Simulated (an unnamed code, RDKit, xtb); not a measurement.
# Isomers of C3H10SSi3, a sample narrowed down

A sample of isomers of C3H10SSi3 is drawn. Aim: find which of them has the lowest free energy at 298.15 K, then its properties. The sample is small against all isomers, and the most stable one of this formula need not be in it.

Plan: many cheap relaxations first (GFN2-xTB), then density-functional screening, relaxation at B3LYP-D3(BJ)/def2-SVP, vibrations (at GFN2-xTB) and a final energy. The numbers are computed, not measured.

## 1. Drawing up candidates

Isomers were taken from a list of plausible structures; this is a sample, not all of them. That gives 6 candidates.

| label | SMILES | spin |
| --- | --- | --- |
| c139 | C=C1C[SiH2]S[SiH2][SiH2]1 | singlet |
| c219 | C#C[SiH2][SiH2][SiH2]SC | singlet |
| c310 | [SiH3]S[SiH2][C@@H]1C=C[SiH2]1 | singlet |
| c503 | C#C[Si]([SiH3])([SiH3])SC | singlet |
| c585 | C#C[SiH2]C[SiH2]S[SiH3] | singlet |
| c689 | C#C[SiH2][Si@H]([SiH3])SC | singlet |

Candidates are built by distance geometry, with a force field where one applies, in up to four conformers (letters a to d).

## 2. First filter: tight binding

All 19 starts are relaxed the same way. One of them, c689c (taken from a list of plausible isomers, embedded by distance geometry and MMFF94), in full:

Contents of start.xyz:

```xyz
17
c689c
C     -3.146349     0.020463     1.384827
C     -2.073781    -0.282357     1.740016
C     -0.514895    -0.236626    -1.686178
S      1.135533    -0.606631    -1.142088
Si    -0.346104    -0.775559     2.296427
Si     1.192932     0.172689     0.911622
Si     0.829229     2.425288     1.055596
H     -4.144603     0.262234     1.098826
H     -0.190688    -2.284843     2.267082
H     -0.104960    -0.377278     3.648167
H      2.595385    -0.160136     1.407168
H      1.880004     3.155453     0.269336
H      0.882693     2.829127     2.445118
H     -0.484217     2.728330     0.447290
H     -0.595121    -0.492375    -2.742948
H     -0.784466     0.769237    -1.568815
H     -1.278726    -0.874529    -1.140167
```

Launch:

```
$ xtb start.xyz --gfn 2 --opt
```

Standard output, shortened:

```text
* xtb version 6.7.1
[...]
          :  # basis functions                  62          :
[...]
          :  # electrons                        40          :
[...]
          :  Hamiltonian                  GFN2-xTB          :
[...]
          :  net charge                          0          :
          :  unpaired electrons                  0          :
[...]
   *** convergence criteria satisfied after 16 iterations ***
[...]
   *** GEOMETRY OPTIMIZATION CONVERGED AFTER 17 ITERATIONS ***
[...]
   *** convergence criteria satisfied after 3 iterations ***
[...]
         ::                     SUMMARY                     ::
         :::::::::::::::::::::::::::::::::::::::::::::::::::::
         :: total energy             -19.873850717463 Eh    ::
         :: gradient norm              0.000994370584 Eh/a0 ::
         :: HOMO-LUMO gap              3.211282180318 eV    ::
         ::.................................................::
         :: SCC energy               -20.154149436458 Eh    ::
         :: -> isotropic ES            0.038441692032 Eh    ::
         :: -> anisotropic ES         -0.003733950377 Eh    ::
         :: -> anisotropic XC          0.016589540250 Eh    ::
         :: -> dispersion             -0.016049358688 Eh    ::
         :: repulsion energy           0.280298718995 Eh    ::
         :: add. restraining           0.000000000000 Eh    ::
         :: total charge               0.000000000000 e     ::
         :::::::::::::::::::::::::::::::::::::::::::::::::::::
[...]
        20        2.0000           -0.3490372              -9.4978 (HOMO)
        21                         -0.2310247              -6.2865 (LUMO)
[...]
     #   Z          covCN         q      C6AA      α(0)
     1   6 C        1.910    -0.080    33.308     9.321
     2   6 C        1.861    -0.133    34.887     9.541
     3   6 C        3.745    -0.037    21.297     6.583
     4  16 S        1.842    -0.421   159.704    21.270
     5  14 Si       3.649     0.396   100.123    19.185
     6  14 Si       3.661     0.348   101.263    19.288
     7  14 Si       3.691     0.375   100.363    19.190
     8   1 H        0.928     0.072     2.062     2.245
     9   1 H        0.917    -0.076     4.800     3.427
    10   1 H        0.917    -0.118     6.248     3.910
    11   1 H        0.917    -0.114     6.083     3.858
    12   1 H        0.918    -0.089     5.190     3.563
    13   1 H        0.918    -0.132     6.810     4.082
    14   1 H        0.917    -0.113     6.047     3.846
[...]
     #   Z sym  total        # sym  WBO       # sym  WBO       # sym  WBO
 ---------------------------------------------------------------------------
     1   6 C    3.973 --     2 C    2.907     8 H    0.967
     2   6 C    3.942 --     1 C    2.907     5 Si   0.938
     3   6 C    3.984 --     4 S    1.014    16 H    0.989    17 H    0.987
                            15 H    0.984
     4  16 S    2.033 --     3 C    1.014     6 Si   0.890
     5  14 Si   3.708 --     2 C    0.938    10 H    0.883     9 H    0.880
                             6 Si   0.805
     6  14 Si   3.635 --     4 S    0.890    11 H    0.888     7 Si   0.835
                             5 Si   0.805
     7  14 Si   3.662 --    13 H    0.899    14 H    0.896    12 H    0.896
                             6 Si   0.835
     8   1 H    0.994 --     1 C    0.967
     9   1 H    0.990 --     5 Si   0.880
[...]
molecular dipole:
                 x           y           z       tot (Debye)
 q only:       -0.426       0.402       0.915
   full:       -0.611       0.549       0.637       2.640
molecular quadrupole (traceless):
[...]
          | TOTAL ENERGY              -19.873850717463 Eh   |
          | GRADIENT NORM               0.000994370584 Eh/α |
          | HOMO-LUMO GAP               3.211282180318 eV   |
           -------------------------------------------------
[...]
```

## 3. Distinct minima at GFN2-xTB

19 of the 19 relaxations converged. 19 distinct structures remain:

| label | start | SMILES after | spin | energy (kcal/mol) |
| --- | --- | --- | --- | --- |
| c139a | drawn | C=C1C[SiH2]S[SiH2][SiH2]1 | singlet | 0.0 |
| c310a | drawn | [SiH3]S[SiH2][C@@H]1C=C[SiH2]1 | singlet | 13.7 |
| c310d | drawn | [SiH3]S[SiH2][C@@H]1C=C[SiH2]1 | singlet | 14.1 |
| c310c | drawn | [SiH3]S[SiH2][C@@H]1C=C[SiH2]1 | singlet | 15.0 |
| c310b | drawn | [SiH3]S[SiH2][C@@H]1C=C[SiH2]1 | singlet | 15.2 |
| c585d | drawn | C#C[SiH2]C[SiH2]S[SiH3] | singlet | 24.3 |
| c585b | drawn | C#C[SiH2]C[SiH2]S[SiH3] | singlet | 24.5 |
| c585c | drawn | C#C[SiH2]C[SiH2]S[SiH3] | singlet | 24.7 |
| c585a | drawn | C#C[SiH2]C[SiH2]S[SiH3] | singlet | 24.9 |
| c689c | drawn | C#C[SiH2][Si@H]([SiH3])SC | singlet | 56.8 |
| c689a | drawn | C#C[SiH2][Si@H]([SiH3])SC | singlet | 56.9 |
| c503a | drawn | C#C[Si]([SiH3])([SiH3])SC | singlet | 57.4 |
| c689b | drawn | C#C[SiH2][Si@H]([SiH3])SC | singlet | 57.4 |
| c219d | drawn | C#C[SiH2][SiH2][SiH2]SC | singlet | 57.6 |
| c219c | drawn | C#C[SiH2][SiH2][SiH2]SC | singlet | 57.6 |
| c689d | drawn | C#C[SiH2][Si@H]([SiH3])SC | singlet | 58.0 |
| c503b | drawn | C#C[Si]([SiH3])([SiH3])SC | singlet | 58.2 |
| c219a | drawn | C#C[SiH2][SiH2][SiH2]SC | singlet | 58.4 |
| c219b | drawn | C#C[SiH2][SiH2][SiH2]SC | singlet | 58.5 |

## 4. Second filter: single points

A choice of the minima (the low ones first, few conformers of a pattern, up to a cap) and the lowest that fell apart get a single point at r2SCAN-D4/def2-SVP on the tight-binding geometry, and one at HF/STO-3G for comparison. The lowest singlets are also tried as triplets at the same geometry (label ending in t). Within 30 kcal/mol but not screened, among others: c310c, c310b, c585c, c585a. The first, c139a:

Contents of input.yaml:

```yaml
basis:
  gaussian:
    orbitals: def2-SVP
crystal:
  periodic: [false, false, false]
  atoms:
    - symbol: C
      position_ang: [-0.955214, 1.140565, -1.194245]
    - symbol: C
      position_ang: [-0.569357, 0.659733, -0.018150]
    - symbol: C
      position_ang: [0.876768, 0.630447, 0.371714]
    - symbol: S
      position_ang: [0.134760, 2.666509, 2.953761]
    - symbol: Si
      position_ang: [1.403947, 2.225754, 1.283308]
    - symbol: Si
      position_ang: [-0.980356, 0.837322, 3.326251]
    - symbol: Si
      position_ang: [-1.788868, 0.054469, 1.300465]
    - symbol: H
      position_ang: [-1.993997, 1.191680, -1.473218]
    - symbol: H
      position_ang: [-0.248719, 1.498118, -1.929454]
    - symbol: H
      position_ang: [1.506177, 0.537348, -0.514339]
    - symbol: H
      position_ang: [1.079949, -0.234961, 1.006343]
    - symbol: H
      position_ang: [1.281130, 3.379850, 0.403436]
    - symbol: H
      position_ang: [2.760328, 2.052193, 1.796132]
    - symbol: H
      position_ang: [-0.022556, -0.056740, 3.985903]
    - symbol: H
      position_ang: [-1.922445, 1.288689, 4.341920]
    - symbol: H
      position_ang: [-1.780153, -1.417410, 1.286394]
    - symbol: H
      position_ang: [-3.138189, 0.504807, 0.945336]
hamiltonian:
  xc: r2scan
  dispersion: d4
scf:
  lower_state_search: off
```

Launch:

```
$ dft run input.yaml --threads 4 --pin off --max-ram 7830MiB --events-out events.jsonl --progress --plain --runs-dir runs
```

Standard output, shortened:

```text
Warning: RAYON_NUM_THREADS=4 ignored (pool sized by the plan → 4); use --threads N
Functional definition: r2SCAN
  name "r2SCAN"
[...]
1847 factors; their error is unknown
[...]
mean field -37725.19134361 eV, -1386.3752108244 hartree, gradient 9.8e-6 eV, S^2 0.000000; 0 other end points of the search recorded, 0 dependent functions left out
reference -37725.19135650 eV, -1386.3752112984 hartree; 43, 43 occupied and 121, 121 virtual orbitals, 1847 factors
Total energy: -37725.35280372 eV, -1386.3811443743 hartree
Checks for a lower state left out: stability, starts, cluster_reference, orbital_swaps, neighbouring_geometries, increment
```

It took 2 s on 4 threads of AMD EPYC 7R43 (Zen 3), shared host; peak memory 0.26 GiB.

Relative energies in kcal/mol, each column from its lowest structure that stays in one piece:

| label | SMILES | spin | GFN2-xTB | HF/STO-3G | r2SCAN-D4/def2-SVP |
| --- | --- | --- | --- | --- | --- |
| c139a | C=C1C[SiH2]S[SiH2][SiH2]1 | singlet | 0.0 | 0.0 | 0.0 |
| c310d | [SiH3]S[SiH2][C@@H]1C=C[SiH2]1 | singlet | 14.1 | 35.2 | 24.0 |
| c310a | [SiH3]S[SiH2][C@@H]1C=C[SiH2]1 | singlet | 13.7 | 34.7 | 24.0 |
| c585b | C#C[SiH2]C[SiH2]S[SiH3] | singlet | 24.5 | 35.5 | 30.8 |
| c585d | C#C[SiH2]C[SiH2]S[SiH3] | singlet | 24.3 | 35.9 | 31.0 |
| c139at | C=C1C[SiH2]S[SiH2][SiH2]1 | triplet | – | – | 87.3 |
| c310dt | [SiH3]S[SiH2][C@@H]1C=C[SiH2]1 | triplet | – | – | 114.6 |

## 5. Refinement at B3LYP-D3(BJ)/def2-SVP

3 candidates are relaxed at B3LYP-D3(BJ)/def2-SVP (chosen among the lowest in one piece, one conformer a pattern). The first, c139a:

Edit input.yaml of step 4 so:

```diff
@@ -1,4 +1 @@
-basis:
-  gaussian:
-    orbitals: def2-SVP
 crystal:
@@ -40,6 +37,6 @@
       position_ang: [-3.138189, 0.504807, 0.945336]
-hamiltonian:
-  xc: r2scan
-  dispersion: d4
-scf:
-  lower_state_search: off
+basis:
+  gaussian: {orbitals: def2-SVP}
+hamiltonian: {xc: {name: B3LYP}, dispersion: d3bj}
+scf: {lower_state_search: "off"}
+relax: {f_tol: 0.006}
```

Launch:

```
$ dft run input.yaml --threads 4 --pin off --max-ram 7830MiB --events-out events.jsonl --progress --plain --runs-dir runs
```

Standard output:

```text
Warning: RAYON_NUM_THREADS=4 ignored (pool sized by the plan → 4); use --threads N
The last accepted step is kept in runs//last_step.txt (removed where the run ends without a failure and the disk answers)
Functional definition: B3LYP
  name "B3LYP"
  parameter a0 = 0.2
  parameter ax = 0.72
  parameter ac = 0.81
  exchange = (1 - a0 - ax)*slater_x + ax*b88_x + a0*exact_x
  correlation = (1 - ac)*vwn_rpa_c + ac*lyp_c
these checks for a lower state are left out or cut short: stability, starts, cluster_reference, orbital_swaps, neighbouring_geometries, increment
1739 factors; integrals over basis functions are off by at most 6.8e-4 eV
mean field evaluation 1: about -37724.2013 eV, gradient 5.4e1 eV
mean field evaluation 2: about -37717.2428 eV, gradient 7.2e1 eV
mean field evaluation 4: about -37731.9047 eV, gradient 5.1e0 eV
mean field evaluation 8: about -37731.9839 eV, gradient 4.2e-1 eV
mean field evaluation 16: about -37731.9844 eV, gradient 2.5e-5 eV
mean field -37731.98439905 eV, -1386.6248510073 hartree, gradient 5.0e-6 eV, S^2 0.000000; 0 other end points of the search recorded, 0 dependent functions left out
the calculation of the forces begins
reference -37731.98471852 eV, -1386.6248627477 hartree; 43, 43 occupied and 121, 121 virtual orbitals, 1739 factors
relax step   1: F+E_penalty+E_count = -37733.13095523 eV  Δ(F+E_penalty+E_count) = +0.000e0 eV  max|allowed force component| = 7.636e-1 eV/Å  Δτ_max = 0.0000 Å  (16 SCF iters, accepted)
these checks for a lower state are left out or cut short: stability, starts, cluster_reference, orbital_swaps, neighbouring_geometries, increment
1739 factors; integrals over basis functions are off by at most 7.2e-4 eV
mean field -37732.13749227 eV, -1386.6304770794 hartree, gradient 1.4e-6 eV, S^2 0.000000; 0 other end points of the search recorded, 0 dependent functions left out
the calculation of the forces begins
reference -37732.13781549 eV, -1386.6304889578 hartree; 43, 43 occupied and 121, 121 virtual orbitals, 1739 factors
relax step   2: F+E_penalty+E_count = -37733.27295146 eV  Δ(F+E_penalty+E_count) = -1.420e-1 eV  max|allowed force component| = 3.114e-1 eV/Å  Δτ_max = 0.1947 Å  (19 SCF iters, accepted)
these checks for a lower state are left out or cut short: stability, starts, cluster_reference, orbital_swaps, neighbouring_geometries, increment
1739 factors; integrals over basis functions are off by at most 7.3e-4 eV
mean field evaluation 32: about -37732.1671 eV, gradient 1.0e-6 eV
mean field -37732.16712936 eV, -1386.6315662224 hartree, gradient 1.0e-6 eV, S^2 0.000000; 0 other end points of the search recorded, 0 dependent functions left out
the calculation of the forces begins
reference -37732.16745281 eV, -1386.6315781092 hartree; 43, 43 occupied and 121, 121 virtual orbitals, 1739 factors
relax step   3: F+E_penalty+E_count = -37733.30164948 eV  Δ(F+E_penalty+E_count) = -2.870e-2 eV  max|allowed force component| = 1.668e-1 eV/Å  Δτ_max = 0.0942 Å  (19 SCF iters, accepted)
[... from here on, the SCF cycles and remarks between the steps are left out ...]
relax step   4: F+E_penalty+E_count = -37733.29630352 eV  Δ(F+E_penalty+E_count) = +5.346e-3 eV  max|allowed force component| = 4.732e-1 eV/Å  Δτ_max = 0.0825 Å  (18 SCF iters, rejected (line search))
relax step   5: F+E_penalty+E_count = -37733.30973809 eV  Δ(F+E_penalty+E_count) = -8.089e-3 eV  max|allowed force component| = 4.613e-2 eV/Å  Δτ_max = 0.0402 Å  (20 SCF iters, accepted)
relax step   6: F+E_penalty+E_count = -37733.31326757 eV  Δ(F+E_penalty+E_count) = -3.529e-3 eV  max|allowed force component| = 7.222e-2 eV/Å  Δτ_max = 0.0676 Å  (19 SCF iters, accepted)
relax step   7: F+E_penalty+E_count = -37733.31544503 eV  Δ(F+E_penalty+E_count) = -2.177e-3 eV  max|allowed force component| = 1.097e-1 eV/Å  Δτ_max = 0.0709 Å  (19 SCF iters, accepted)
relax step   8: F+E_penalty+E_count = -37733.31657469 eV  Δ(F+E_penalty+E_count) = -1.130e-3 eV  max|allowed force component| = 7.354e-2 eV/Å  Δτ_max = 0.0306 Å  (20 SCF iters, accepted)
relax step   9: F+E_penalty+E_count = -37733.31720313 eV  Δ(F+E_penalty+E_count) = -6.284e-4 eV  max|allowed force component| = 2.805e-2 eV/Å  Δτ_max = 0.0245 Å  (20 SCF iters, accepted)
relax step  10: F+E_penalty+E_count = -37733.31738883 eV  Δ(F+E_penalty+E_count) = -1.857e-4 eV  max|allowed force component| = 1.555e-2 eV/Å  Δτ_max = 0.0100 Å  (13 SCF iters, accepted)
relax step  11: F+E_penalty+E_count = -37733.31747667 eV  Δ(F+E_penalty+E_count) = -8.785e-5 eV  max|allowed force component| = 1.257e-2 eV/Å  Δτ_max = 0.0095 Å  (14 SCF iters, accepted)
relax step  12: F+E_penalty+E_count = -37733.31752424 eV  Δ(F+E_penalty+E_count) = -4.757e-5 eV  max|allowed force component| = 1.372e-2 eV/Å  Δτ_max = 0.0080 Å  (14 SCF iters, accepted)
relax step  13: F+E_penalty+E_count = -37733.31755267 eV  Δ(F+E_penalty+E_count) = -2.843e-5 eV  max|allowed force component| = 1.288e-2 eV/Å  Δτ_max = 0.0075 Å  (14 SCF iters, accepted)
relax step  14: F+E_penalty+E_count = -37733.31757692 eV  Δ(F+E_penalty+E_count) = -2.425e-5 eV  max|allowed force component| = 9.378e-3 eV/Å  Δτ_max = 0.0072 Å  (13 SCF iters, accepted)
these checks for a lower state are left out or cut short: stability, starts, cluster_reference, orbital_swaps, neighbouring_geometries, increment
1739 factors; integrals over basis functions are off by at most 7.3e-4 eV
mean field -37732.17541623 eV, -1386.6318707594 hartree, gradient 1.8e-6 eV, S^2 0.000000; 0 other end points of the search recorded, 0 dependent functions left out
the calculation of the forces begins
reference -37732.17573824 eV, -1386.6318825929 hartree; 43, 43 occupied and 121, 121 virtual orbitals, 1739 factors
relax step  15: F+E_penalty+E_count = -37733.31758836 eV  Δ(F+E_penalty+E_count) = -1.144e-5 eV  max|allowed force component| = 5.903e-3 eV/Å  Δτ_max = 0.0024 Å  (12 SCF iters, accepted)
Total energy: -37733.31791037 eV, -1386.6738566445 hartree
Atom 0 at    -1.013257     1.148800    -1.191484 Å, force    -0.001920     0.001977    -0.004889 eV/Å
Atom 1 at    -0.575397     0.652514    -0.023254 Å, force     0.005903     0.000744     0.004892 eV/Å
Atom 2 at     0.885915     0.640373     0.358147 Å, force    -0.003153    -0.003352     0.002185 eV/Å
Atom 3 at    -0.037878     2.807562     2.811878 Å, force     0.001464    -0.000496    -0.001798 eV/Å
Atom 4 at     1.413501     2.197978     1.320555 Å, force    -0.000361     0.000698     0.000816 eV/Å
Atom 5 at    -0.943037     0.898236     3.314769 Å, force    -0.001040     0.001206     0.001107 eV/Å
Atom 6 at    -1.776440     0.025235     1.290578 Å, force    -0.000069    -0.000794    -0.001148 eV/Å
Atom 7 at    -2.077875     1.196810    -1.437858 Å, force    -0.000456    -0.000873     0.000272 eV/Å
Atom 8 at    -0.319278     1.530067    -1.951383 Å, force    -0.001707     0.000479     0.000113 eV/Å
Atom 9 at     1.537877     0.606367    -0.533136 Å, force     0.001952     0.001789    -0.001701 eV/Å
Atom 10 at     1.141607    -0.244029     0.967765 Å, force     0.000668     0.000766     0.001117 eV/Å
Atom 11 at     1.532325     3.350715     0.386431 Å, force     0.000035    -0.001036     0.000196 eV/Å
Atom 12 at     2.740666     1.943601     1.953584 Å, force    -0.000841    -0.000165    -0.001339 eV/Å
Atom 13 at     0.056283    -0.026929     3.932200 Å, force    -0.000976    -0.001557    -0.000654 eV/Å
Atom 14 at    -1.990294     1.205257     4.328390 Å, force    -0.000171     0.000536     0.000693 eV/Å
Atom 15 at    -1.769627    -1.470787     1.339666 Å, force    -0.000130     0.000748     0.000009 eV/Å
Atom 16 at    -3.161886     0.496602     1.004709 Å, force     0.000803    -0.000669     0.000128 eV/Å
Dipole moment:     0.065725    -0.268531    -0.236057 e Å
Checks for a lower state left out: stability, starts, cluster_reference, orbital_swaps, neighbouring_geometries, increment
```

It took 39 s on 4 threads of AMD EPYC 7R43 (Zen 3), shared host; peak memory 0.51 GiB.

Energy change by step (eV): 0.0000, -0.1420, -0.1707, -0.1653, -0.1788, -0.1823, -0.1845, -0.1856, -0.1862, -0.1864, -0.1865, -0.1866, -0.1866, -0.1866, -0.1866.

After the run. Some bond lengths: C1–C2 1.343 Å, C2–C3 1.510 Å, C3–Si5 1.905 Å, S4–Si5 2.168 Å, S4–Si6 2.172 Å, C2–Si7 1.887 Å, Si6–Si7 2.357 Å, C1–H8 1.094 Å, C1–H9 1.097 Å, C3–H10 1.105 Å, C3–H11 1.104 Å, Si5–H12 1.488 Å, Si5–H13 1.492 Å, Si6–H14 1.495 Å, Si6–H15 1.489 Å, Si7–H16 1.497 Å. Some angles: C1–C2–C3 122.6°, C1–C2–Si7 121.4°, C3–C2–Si7 115.9°, C2–C3–Si5 112.9°, C3–Si5–S4 113.1°, Si5–S4–Si6 101.0°, S4–Si6–Si7 105.9°, C2–Si7–Si6 104.5°, C2–C1–H8 122.0°, C2–C1–H9 121.6°.

## 6. The relaxed candidates

| label | spin | r2SCAN-D4/def2-SVP (kcal/mol) | B3LYP-D3(BJ)/def2-SVP, relaxed (kcal/mol) | time |
| --- | --- | --- | --- | --- |
| c139a | singlet | 0.0 | 0.0 | 39 s |
| c310d | singlet | 24.0 | 23.4 | 98 s |
| c585b | singlet | 30.8 | 29.3 | 2.3 min |

c139a: Some bond lengths: C1–C2 1.343 Å, C2–C3 1.510 Å, C3–Si5 1.905 Å, S4–Si5 2.168 Å, S4–Si6 2.172 Å, C2–Si7 1.887 Å, Si6–Si7 2.357 Å, C1–H8 1.094 Å, C1–H9 1.097 Å, C3–H10 1.105 Å, C3–H11 1.104 Å, Si5–H12 1.488 Å, Si5–H13 1.492 Å, Si6–H14 1.495 Å, Si6–H15 1.489 Å, Si7–H16 1.497 Å. Some angles: C1–C2–C3 122.6°, C1–C2–Si7 121.4°, C3–C2–Si7 115.9°, C2–C3–Si5 112.9°, C3–Si5–S4 113.1°, Si5–S4–Si6 101.0°, S4–Si6–Si7 105.9°, C2–Si7–Si6 104.5°, C2–C1–H8 122.0°, C2–C1–H9 121.6°.

c310d: Some bond lengths: C1–C2 1.529 Å, C2–C3 1.352 Å, S4–Si5 2.158 Å, C1–Si6 1.878 Å, S4–Si6 2.171 Å, C1–Si7 1.924 Å, C3–Si7 1.870 Å, Si5–H8 1.492 Å, Si5–H9 1.487 Å, Si5–H10 1.491 Å, Si6–H11 1.488 Å, Si6–H12 1.493 Å, C1–H13 1.105 Å, C2–H14 1.100 Å, C3–H15 1.092 Å, Si7–H16 1.491 Å. Some angles: C1–C2–C3 108.8°, C2–C1–Si6 117.3°, C2–C1–Si7 83.9°, Si6–C1–Si7 116.5°, C2–C3–Si7 91.0°, Si5–S4–Si6 99.8°, C1–Si6–S4 110.0°, C1–Si7–C3 76.3°, C1–C2–H14 124.0°, C3–C2–H14 127.2°.

c585b: Bond lengths: C1–C2 1.217 Å, C2–Si5 1.840 Å, C3–Si5 1.884 Å, C3–Si6 1.884 Å, S4–Si6 2.171 Å, S4–Si7 2.158 Å, C1–H8 1.075 Å, Si5–H9 1.490 Å, Si5–H10 1.490 Å, C3–H11 1.104 Å, C3–H12 1.103 Å, Si6–H13 1.488 Å, Si6–H14 1.488 Å, Si7–H15 1.492 Å, Si7–H16 1.487 Å, Si7–H17 1.491 Å. Some angles: C1–C2–Si5 178.1°, C2–Si5–C3 109.4°, Si5–C3–Si6 114.9°, C3–Si6–S4 111.6°, Si6–S4–Si7 99.5°, C2–C1–H8 179.8°, C2–Si5–H9 108.5°, C2–Si5–H10 108.9°, C3–Si5–H9 109.9°, C3–Si5–H10 111.1°.

[end of part 1 of 2]
